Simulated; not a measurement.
# Ba2Ge: from a guess to a relaxed structure, part 2 of 2

Where does this trial cell of Ba2Ge go when cell and atoms are let free?

DFT PBE, scalar-relativistic, plane waves, PAW.

### Step 4. Final relaxation

The end of the coarse run is made exact in the group found at a tolerance of 0.06 Å and reduced to its primitive cell.

Input file input.yaml:

```yaml
crystal:
  lattice:
    - [4.0877305762, 0.0, 0.0]
    - [-2.0438652881, 3.5400785228, 0.0]
    - [0.0, 0.0, 10.2657289617]
  atoms:
    - { symbol: Ba, position: [0.0, 0.0, 0.6857980256] }
    - { symbol: Ba, position: [0.0, 0.0, 0.3142019744] }
    - { symbol: Ge, position: [0.0, 0.0, 0.0] }
basis:
  ecutwfc: 420
kpoints:
  mp_grid: { grid: [12, 12, 6] }
hamiltonian:
  xc: pbe
scf:
  occupations: { method: gaussian, width: 0.1 }
output:
  forces: true
  stress: true
  eigenvalues: true
relax:
  adjacent_minimum: "off"
  f_tol: 0.01
  max_steps: 80
  cell: { stress_tol: 0.05 }
```

Command:

```bash
$ dft run input.yaml --threads 1 --pin off --max-ram 2048MiB --backend cpu --events-out ev --progress --plain --runs-dir out
```

Standard output:

```text
Warning: RAYON_NUM_THREADS=1 ignored (pool sized by the plan → 1); use --threads N
Engine: dft, aarch64-unknown-linux-gnu
Pseudopotentials: kind: paw
Pseudopotential: Ba, paw, valence charge 10, recommended cutoff 420 eV (normal), Ba.paw
Pseudopotential: Ge, paw, valence charge 14, recommended cutoff 420 eV (normal), Ge.paw
Functional definition: PBE
  parameter kappa = 0.804
  parameter beta = 0.06672455060314922
  exchange = pbe_x(kappa = kappa, mu = beta*pi^2/3)
  correlation = pbe_c(beta = beta)
Crystal: 3 atoms, lattice volume = 148.554 Å³
Basis set: ecut = 420 eV, 2867 PW (Γ), exchange–correlation on 60×60×144 points (8 copies of the dense FFT grid, shifted against one another)
Bands: 21, of which v1, the nominal top of the filled ones, is band 17 counted from 1 (16 counted from 0)
Symmetry: 24 space group operations
Space group: P6/mmm (ITA 191), of the structure as read, at distance tolerance 5.3e-5 Å
k-points: 76 of 864
Non-local potential: Ba, projectors of the file, l = 0: 3, l = 1: 2, l = 2: 2, l = 3: 2
Non-local potential: Ge, projectors of the file, l = 0: 2, l = 1: 2, l = 2: 3, l = 3: 1
PAW form: soft (Blöchl's): semilocal exchange-correlation on the pseudo side does not see the compensation charge
PAW one-centre angular grid: Ba, 194 points (default); XC on 64 Gauss nodes
PAW one-centre angular grid: Ge, 590 points (default); XC on 64 Gauss nodes
Initial density: superposition of atomic densities (neutral atoms: chi_scale 0, normalization atom), corrected by the library's trained network
Initial wavefunctions: pseudopotential atomic-orbital guess
Functional: x = pbe(κ = 0.804, μ = 0.2195149727645171), c = pbe(β = 0.06672455060314922)
SCF iter   1: F=—  HF=-16192.507639 eV  |F-HF|=—  |Δ(HF+E_count)|=         —  Δρ=2.68e-3  dr2=2.66e-2  ethr=1.77e-3  ⟨swp⟩=8.4  Hψ=8508  notcnv=0
preconditioner: auto → Kerker (q_TF=auto, 2.134 Å⁻¹)  [metal: Δε(μ)=0.019 eV  Ē_g=3.272 eV  σ=0.100 eV  W_gap=0.11  n_scr=24 (ndim 8)  ℏωp=8.6 eV  f_vac=0.000  D(μ)=4.25/eV (n_scr^D=36)]
SCF iter   2: F=—  HF=-16192.503915 eV  |F-HF|=—  |Δ(HF+E_count)|=   3.72e-3  Δρ=1.50e-3  dr2=8.27e-3  ethr=7.81e-5  ⟨swp⟩=1.4  Hψ=2250  notcnv=0
SCF iter   3: F=—  HF=-16192.502397 eV  |F-HF|=—  |Δ(HF+E_count)|=   1.52e-3  Δρ=4.32e-4  dr2=7.94e-4  ethr=2.43e-5  ⟨swp⟩=2.0  Hψ=1892  notcnv=0
SCF iter   4: F=—  HF=-16192.502401 eV  |F-HF|=—  |Δ(HF+E_count)|=   3.93e-6  Δρ=2.08e-4  dr2=1.18e-4  ethr=2.34e-6  ⟨swp⟩=2.1  Hψ=2713  notcnv=0
SCF iter   5: F=—  HF=-16192.502403 eV  |F-HF|=—  |Δ(HF+E_count)|=   1.87e-6  Δρ=1.06e-4  dr2=2.34e-5  ethr=3.47e-7  ⟨swp⟩=2.0  Hψ=2685  notcnv=0
SCF iter   6: F=—  HF=-16192.502419 eV  |F-HF|=—  |Δ(HF+E_count)|=   1.63e-5  Δρ=2.29e-5  dr2=9.86e-7  ethr=6.89e-8  ⟨swp⟩=2.0  Hψ=2691  notcnv=0
SCF iter   7: F=-16192.502420 eV  HF=-16192.502420 eV  |F-HF|=2.93e-8  |Δ(HF+E_count)|=   8.32e-7  Δρ=4.61e-6  dr2=3.99e-8  ethr=2.94e-10  ⟨swp⟩=4.8  Hψ=8822  notcnv=0
the search or the solves at the SCF's close seem to have found levels that the self-consistency loop had missed (the run counts 1). By its estimate they hold under 1e-12 electrons; where the run keeps them, the occupations were computed again with them
SCF 1 converged in 7 iterations: F = -16192.502420 eV  dr2 = 3.99e-8
relax step   1: F+E_penalty+E_count = -16192.50242027 eV  Δ(F+E_penalty+E_count) = +0.000e0 eV  max|allowed force component| = 6.629e-2 eV/Å  Δτ_max = 0.0000 Å  P = -0.022 GPa  Ω = 148.554 Å³  (7 SCF iters, dr2 threshold 1.00e-7 eV, accepted)
Crystal: 3 atoms, lattice volume = 149.002 Å³
Initial density: handed on by an earlier stage of this run
Initial wavefunctions: those handed on with the density
iter 1 solved again at ethr=1.02e-4 eV; its pass at ethr=3.10e-3 eV (dr2=3.48e-2 eV) is discarded
SCF iter   1: F=—  HF=-16192.506622 eV  |F-HF|=—  |Δ(HF+E_count)|=         —  Δρ=1.37e-3  dr2=3.53e-2  ethr=1.02e-4  ⟨swp⟩=1.0  Hψ=8062  notcnv=0
preconditioner: auto → Kerker (q_TF=auto, 2.133 Å⁻¹)  [metal: Δε(μ)=0.013 eV  Ē_g=3.280 eV  σ=0.100 eV  W_gap=0.08  n_scr=24 (ndim 8)  ℏωp=8.6 eV  f_vac=0.000  D(μ)=4.37/eV (n_scr^D=36)]
SCF iter   2: F=—  HF=-16192.504526 eV  |F-HF|=—  |Δ(HF+E_count)|=   2.10e-3  Δρ=3.91e-4  dr2=4.21e-3  ethr=1.02e-4  ⟨swp⟩=1.1  Hψ=1600  notcnv=0
SCF iter   3: F=—  HF=-16192.504246 eV  |F-HF|=—  |Δ(HF+E_count)|=   2.80e-4  Δρ=1.67e-4  dr2=3.17e-4  ethr=1.24e-5  ⟨swp⟩=1.1  Hψ=1606  notcnv=0
SCF iter   4: F=—  HF=-16192.504217 eV  |F-HF|=—  |Δ(HF+E_count)|=   2.91e-5  Δρ=8.40e-5  dr2=5.19e-5  ethr=9.31e-7  ⟨swp⟩=1.3  Hψ=1637  notcnv=0
SCF iter   5: F=—  HF=-16192.504222 eV  |F-HF|=—  |Δ(HF+E_count)|=   5.13e-6  Δρ=3.20e-5  dr2=5.41e-6  ethr=1.53e-7  ⟨swp⟩=2.1  Hψ=1994  notcnv=0
SCF iter   6: F=—  HF=-16192.504222 eV  |F-HF|=—  |Δ(HF+E_count)|=   2.36e-7  Δρ=1.22e-5  dr2=5.84e-7  ethr=1.59e-8  ⟨swp⟩=2.4  Hψ=2449  notcnv=0
SCF iter   7: F=-16192.504222 eV  HF=-16192.504222 eV  |F-HF|=6.88e-9  |Δ(HF+E_count)|=   3.27e-8  Δρ=2.30e-6  dr2=1.99e-8  ethr=8.82e-10  ⟨swp⟩=5.7  Hψ=7716  notcnv=0
SCF 2 converged in 7 iterations: F = -16192.504222 eV  dr2 = 1.99e-8
relax step   2: F+E_penalty+E_count = -16192.50422206 eV  Δ(F+E_penalty+E_count) = -1.802e-3 eV  max|allowed force component| = 2.704e-2 eV/Å  Δτ_max = 0.0086 Å  P = +0.035 GPa  Ω = 149.002 Å³  energy of the carried Pulay correction = -1.276e-5 eV  (7 SCF iters, dr2 threshold 3.00e-7 eV, accepted)
Crystal: 3 atoms, lattice volume = 150.441 Å³
Basis set: ecut = 420 eV, 2891 PW (Γ), exchange–correlation on 60×60×144 points (8 copies of the dense FFT grid, shifted against one another)
iter 1 solved again at ethr=2.90e-4 eV; its pass at ethr=3.10e-3 eV (dr2=9.85e-2 eV) is discarded
SCF iter   1: F=—  HF=-16192.512182 eV  |F-HF|=—  |Δ(HF+E_count)|=         —  Δρ=2.23e-3  dr2=9.98e-2  ethr=2.90e-4  ⟨swp⟩=1.0  Hψ=8292  notcnv=0
preconditioner: auto → Kerker (q_TF=auto, 2.129 Å⁻¹)  [metal: Δε(μ)=0.025 eV  Ē_g=3.282 eV  σ=0.100 eV  W_gap=0.14  n_scr=24 (ndim 8)  ℏωp=8.6 eV  f_vac=0.000  D(μ)=4.24/eV (n_scr^D=36)]
SCF iter   2: F=—  HF=-16192.506079 eV  |F-HF|=—  |Δ(HF+E_count)|=   6.10e-3  Δρ=6.34e-4  dr2=1.15e-2  ethr=2.90e-4  ⟨swp⟩=1.1  Hψ=1601  notcnv=0
SCF iter   3: F=—  HF=-16192.505296 eV  |F-HF|=—  |Δ(HF+E_count)|=   7.83e-4  Δρ=2.84e-4  dr2=7.97e-4  ethr=3.39e-5  ⟨swp⟩=1.1  Hψ=1605  notcnv=0
SCF iter   4: F=—  HF=-16192.505229 eV  |F-HF|=—  |Δ(HF+E_count)|=   6.68e-5  Δρ=1.52e-4  dr2=1.60e-4  ethr=2.34e-6  ⟨swp⟩=1.3  Hψ=1837  notcnv=0
SCF iter   5: F=—  HF=-16192.505200 eV  |F-HF|=—  |Δ(HF+E_count)|=   2.90e-5  Δρ=6.01e-5  dr2=1.61e-5  ethr=4.72e-7  ⟨swp⟩=2.0  Hψ=1897  notcnv=0
SCF iter   6: F=—  HF=-16192.505216 eV  |F-HF|=—  |Δ(HF+E_count)|=   1.54e-5  Δρ=2.11e-5  dr2=2.23e-6  ethr=4.74e-8  ⟨swp⟩=2.5  Hψ=2392  notcnv=0
SCF iter   7: F=—  HF=-16192.505216 eV  |F-HF|=—  |Δ(HF+E_count)|=   1.05e-7  Δρ=3.89e-6  dr2=4.64e-8  ethr=6.56e-9  ⟨swp⟩=2.0  Hψ=1827  notcnv=0
SCF iter   8: F=-16192.505216 eV  HF=-16192.505216 eV  |F-HF|=5.06e-10  |Δ(HF+E_count)|=   1.59e-8  Δρ=8.66e-7  dr2=1.32e-9  ethr=1.34e-10  ⟨swp⟩=5.7  Hψ=7367  notcnv=0
SCF 3 converged in 8 iterations: F = -16192.505216 eV  dr2 = 1.32e-9
relax step   3: F+E_penalty+E_count = -16192.50521581 eV  Δ(F+E_penalty+E_count) = -9.938e-4 eV  max|allowed force component| = 5.185e-3 eV/Å  Δτ_max = 0.0079 Å  P = +0.044 GPa  Ω = 150.441 Å³  energy of the carried Pulay correction = -5.353e-5 eV  (8 SCF iters, dr2 threshold 4.57e-8 eV, accepted)
Crystal: 3 atoms, lattice volume = 151.181 Å³
iter 1 solved again at ethr=2.20e-5 eV; its pass at ethr=3.10e-3 eV (dr2=7.48e-3 eV) is discarded
SCF iter   1: F=—  HF=-16192.505814 eV  |F-HF|=—  |Δ(HF+E_count)|=         —  Δρ=5.97e-4  dr2=7.63e-3  ethr=2.20e-5  ⟨swp⟩=1.0  Hψ=7794  notcnv=0
preconditioner: auto → Kerker (q_TF=auto, 2.128 Å⁻¹)  [metal: Δε(μ)=0.001 eV  Ē_g=3.250 eV  σ=0.100 eV  W_gap=0.01  n_scr=24 (ndim 8)  ℏωp=8.5 eV  f_vac=0.000  D(μ)=4.38/eV (n_scr^D=36)]
SCF iter   2: F=—  HF=-16192.505340 eV  |F-HF|=—  |Δ(HF+E_count)|=   4.74e-4  Δρ=1.79e-4  dr2=8.71e-4  ethr=2.20e-5  ⟨swp⟩=1.1  Hψ=1602  notcnv=0
SCF iter   3: F=—  HF=-16192.505277 eV  |F-HF|=—  |Δ(HF+E_count)|=   6.28e-5  Δρ=9.31e-5  dr2=7.65e-5  ethr=2.56e-6  ⟨swp⟩=1.1  Hψ=1608  notcnv=0
SCF iter   4: F=—  HF=-16192.505284 eV  |F-HF|=—  |Δ(HF+E_count)|=   6.97e-6  Δρ=4.58e-5  dr2=1.22e-5  ethr=2.25e-7  ⟨swp⟩=1.7  Hψ=2029  notcnv=0
SCF iter   5: F=—  HF=-16192.505281 eV  |F-HF|=—  |Δ(HF+E_count)|=   3.59e-6  Δρ=1.98e-5  dr2=1.91e-6  ethr=3.58e-8  ⟨swp⟩=2.0  Hψ=2713  notcnv=0
SCF iter   6: F=—  HF=-16192.505281 eV  |F-HF|=—  |Δ(HF+E_count)|=   6.19e-7  Δρ=4.21e-6  dr2=1.11e-7  ethr=5.62e-9  ⟨swp⟩=2.2  Hψ=2074  notcnv=0
SCF iter   7: F=-16192.505281 eV  HF=-16192.505281 eV  |F-HF|=1.22e-9  |Δ(HF+E_count)|=   5.50e-9  Δρ=8.74e-7  dr2=1.32e-9  ethr=2.86e-11  ⟨swp⟩=4.1  Hψ=7124  notcnv=0
SCF 4 converged in 7 iterations: F = -16192.505281 eV  dr2 = 1.32e-9
relax step   4: F+E_penalty+E_count = -16192.50528132 eV  Δ(F+E_penalty+E_count) = -6.551e-5 eV  max|allowed force component| = 4.874e-3 eV/Å  Δτ_max = 0.0005 Å  P = -0.002 GPa  Ω = 151.181 Å³  energy of the carried Pulay correction = -7.434e-5 eV  (7 SCF iters, dr2 threshold 9.71e-9 eV, accepted)
Initial wavefunctions: pseudopotential atomic-orbital guess (no wavefunctions were taken with the density)
iter 1 solved again at ethr=5.00e-7 eV; its pass at ethr=3.10e-3 eV (dr2=1.70e-4 eV) is discarded
SCF iter   1: F=—  HF=-16192.503280 eV  |F-HF|=—  |Δ(HF+E_count)|=         —  Δρ=2.66e-4  dr2=2.77e-6  ethr=5.00e-7  ⟨swp⟩=3.2  Hψ=12976  notcnv=0
preconditioner: auto → Kerker (q_TF=auto, 2.128 Å⁻¹)  [metal: Δε(μ)=0.017 eV  Ē_g=3.242 eV  σ=0.100 eV  W_gap=0.09  n_scr=24 (ndim 8)  ℏωp=8.5 eV  f_vac=0.000  D(μ)=4.43/eV (n_scr^D=36)]
SCF iter   2: F=—  HF=-16192.504842 eV  |F-HF|=—  |Δ(HF+E_count)|=   1.56e-3  Δρ=1.34e-4  dr2=6.96e-7  ethr=8.16e-9  ⟨swp⟩=2.2  Hψ=2532  notcnv=0
SCF iter   3: F=—  HF=-16192.505329 eV  |F-HF|=—  |Δ(HF+E_count)|=   4.88e-4  Δρ=3.01e-5  dr2=4.64e-8  ethr=2.05e-9  ⟨swp⟩=2.0  Hψ=1842  notcnv=0
SCF iter   4: F=—  HF=-16192.505355 eV  |F-HF|=—  |Δ(HF+E_count)|=   2.54e-5  Δρ=1.59e-6  dr2=1.37e-8  ethr=1.37e-10  ⟨swp⟩=2.0  Hψ=2100  notcnv=0
SCF iter   5: F=—  HF=-16192.505355 eV  |F-HF|=—  |Δ(HF+E_count)|=   4.60e-8  Δρ=6.31e-7  dr2=1.15e-9  ethr=4.02e-11  ⟨swp⟩=1.7  Hψ=1849  notcnv=0
SCF iter   6: F=—  HF=-16192.505355 eV  |F-HF|=—  |Δ(HF+E_count)|=  9.09e-11  Δρ=3.19e-7  dr2=3.88e-10  ethr=3.38e-12  ⟨swp⟩=2.1  Hψ=2568  notcnv=0
SCF iter   7: F=-16192.505355 eV  HF=-16192.505355 eV  |F-HF|=0.00e0  |Δ(HF+E_count)|=  1.09e-11  Δρ=4.09e-8  dr2=3.96e-12  ethr=1.00e-12  ⟨swp⟩=4.9  Hψ=8285  notcnv=0
SCF 5 converged in 7 iterations: F = -16192.505355 eV  dr2 = 3.96e-12
relax step   5: F+E_penalty+E_count = -16192.50535484 eV  Δ(F+E_penalty+E_count) = -7.353e-5 eV  max|allowed force component| = 4.884e-3 eV/Å  Δτ_max = 0.0000 Å  P = -0.002 GPa  Ω = 151.181 Å³  stress off target by 2.29e-3 GPa  SCF on the basis re-selected at this cell (its energy is not comparable with the rows above)  (7 SCF iters)
basis re-selected at this cell: Δ(F+E_penalty+E_count) = -7.353e-5 eV, ΔP = -0.000 GPa vs the last step (what re-selecting the basis moved, of the pressure what is left beyond the Pulay correction that the steps carried, after the strain that the cell walked since its last selection, with what the two solves' SCF thresholds leave and, on support functions, any second-order correction that the steps lacked; it is no measure of the basis error at this ecutwfc). This SCF's stress stands 2.29e-3 GPa from its target on what of the cell is left free (relax.cell.stress_tol is 5.00e-2 GPa) and its largest allowed force component is 4.88e-3 eV/Å (relax.f_tol is 1.00e-2 eV/Å): within both
SCF converged after 7 iterations
Free energy (F): -16192.505355 eV
Harris-Foulkes:  -16192.505355 eV  (|F-HF|=0.00e0)
Internal energy: -16192.483187 eV  (E = F + TS)
E sigma→0 (E₀):  -16192.494271 eV
Entropy (-TS):   -0.022168 eV (-7.389 meV/atom)
Fermi energy:    5.674696 eV
--- Per-component energies (eV) ---
  E_band       = -348.725560
  E_kinetic    = 442.819456
  E_local      = -3791.525558  (includes V_loc(G=0)·N_el)
  E_nonlocal   = 528.822456
  E_hartree    = 1589.143670
  E_xc         = -407.657596
  E_vxc        = -330.338434  (∫ρ·V_xc dr)
  E_paw        = -12467.406668  (= ΣΔE_a)
  E_vpaw       = -376.791150  (= ΣTr[D̂ρ^β])
  E_aug_tail   = 0.000317  (compensation charges beyond the density's cutoff)
  E_ewald      = -2086.679264
  E_smearing   = -0.022168  (= −TS)
  E_closure    = -0.000000  (closes the sum)
  Σ components = -16192.505355   (vs F -16192.505355, Δ=0.00e0)
--- Forces (eV/Å), atoms counted from 1 ---
  atom   1  Ba     0.00000000    -0.00000000     0.00488383
  atom   2  Ba    -0.00000000     0.00000000    -0.00488383
  atom   3  Ge     0.00000000     0.00000000     0.00000000
  max |Σ_I F_I| component: 2.31e-18 eV/Å
--- Stress (GPa, compression-positive) ---
       -0.002288      -0.000000       0.000000
       -0.000000      -0.002288       0.000000
        0.000000       0.000000      -0.000675
  P = ⅓ Tr σ = -0.0018 GPa (-0.018 kbar)
--- Band table (eV; the first three rows and the last of 76) ---
  k-point 0: bands = ["-22.9905", "-22.9479", "-18.7012", "-18.7012", "-18.5622", "-18.5622", "-18.5250", "-8.4137", "-7.9319", "-7.8948", "-7.8948", "-7.8505", "-7.8505", "-1.9918", "3.6869", "4.1738", "5.3443", "6.4707", "7.7289", "7.7289", "7.9147"]
  k-point 1: bands = ["-22.9904", "-22.9480", "-18.7012", "-18.7012", "-18.5622", "-18.5622", "-18.5250", "-8.4086", "-7.9388", "-7.8947", "-7.8947", "-7.8507", "-7.8507", "-1.9804", "3.5393", "4.3215", "5.2675", "6.5519", "7.7311", "7.7311", "7.9367"]
  k-point 2: bands = ["-22.9902", "-22.9483", "-18.7012", "-18.7012", "-18.5622", "-18.5622", "-18.5250", "-8.3978", "-7.9531", "-7.8945", "-7.8945", "-7.8509", "-7.8509", "-1.9573", "3.3400", "4.5486", "5.1027", "6.6971", "7.7355", "7.7355", "7.9856"]
  k-point 75: bands = ["-22.9078", "-22.8680", "-18.6996", "-18.6996", "-18.5630", "-18.5630", "-18.5232", "-8.4034", "-8.4034", "-8.3419", "-8.3419", "-8.2433", "-7.8377", "-1.0462", "4.9714", "4.9714", "5.3374", "5.9454", "5.9454", "7.0273", "7.0273"]
--- Relaxed structure (4 steps of the walk, 4 accepted, 1 SCFs on fresh bases) ---
  F+E_penalty+E_count = -16192.50535484 eV   max|allowed force component| = 4.884e-3 eV/Å   (the final SCF, on the basis selected at the relaxed cell)
  cell:  # Å, volume = 151.1806 Å³
    - [4.129274193993088, 3.524212790333398e-33, -1.5855860708705624e-33]
    - [-2.064637096996544, 3.576056351189527, 4.892384714030796e-19]
    - [-4.1064005901721464e-33, 1.4187226392585593e-18, 10.238070633229936]
  atoms:
    - { symbol: Ba, position: [4.1611403445127823e-20, 8.322280689025565e-20, 0.6873490066137061] }
    - { symbol: Ba, position: [-4.16114034451278e-20, -8.32228068902556e-20, 0.3126509933862938] }
    - { symbol: Ge, position: [-8.981595833846389e-37, -3.1050662334755874e-36, 5.632733542997995e-20] }
```

Wall time 64 s (1 thread of Arm Neoverse V2, shared host); peak memory 0.52 GiB.

Relaxation path:

| step | energy from step 1 (eV/cell) | largest force component (eV/Å) | pressure (GPa) | volume (Å³) |
| --- | --- | --- | --- | --- |
| 1 | 0.0000 | 0.0663 | -0.02 | 148.55 |
| 2 | -0.0018 | 0.0270 | 0.03 | 149.00 |
| 3 | -0.0028 | 0.0052 | 0.04 | 150.44 |
| 4 | -0.0029 | 0.0049 | 0.00 | 151.18 |
| 5 | -0.0029 | 0.0049 | 0.00 | 151.18 |

Step 1 is the start. Step 5 repeats the geometry before it on a plane-wave basis chosen anew for that cell, so its energy need not be comparable with the rows above.

|  | before | after | change |
| --- | --- | --- | --- |
| a (Å) | 4.088 | 4.129 | +1.0 % |
| b (Å) | 4.088 | 4.129 | +1.0 % |
| c (Å) | 10.266 | 10.238 | -0.3 % |
| volume (Å³/atom) | 49.52 | 50.39 | +1.8 % |
| shortest distance (Å) | 3.226 | 3.201 | -0.8 % |
| space group (0.01 Å) | P6/mmm | P6/mmm | same |

Forces and stress were held to the start's 24 operations: a distortion of lower symmetry was not tested.

### Step 5. What came out

The summary covers parts 1 to 2. Changes of volume or cell count from the first structure of part 1.

| quantity | value |
| --- | --- |
| symmetry at the end (tolerance 0.05 Å) | space group P6/mmm (No. 191) |
| conventional cell | a = 4.129 Å, b = 4.129 Å, c = 10.238 Å, α = 90.00°, β = 90.00°, γ = 120.00° |
| volume | 50.39 Å³/atom |
| energy over the elements | +0.52 eV/atom |
| gap on the mesh | none (metal) |

In words: The space group P6/mmm (No. 191) is kept, and the volume per atom grows by 3.1 % from the first guess. The formation energy is positive, so the separate elements lie lower. No finished test with a distortion of lower symmetry is shown, so the end may be a saddle point.
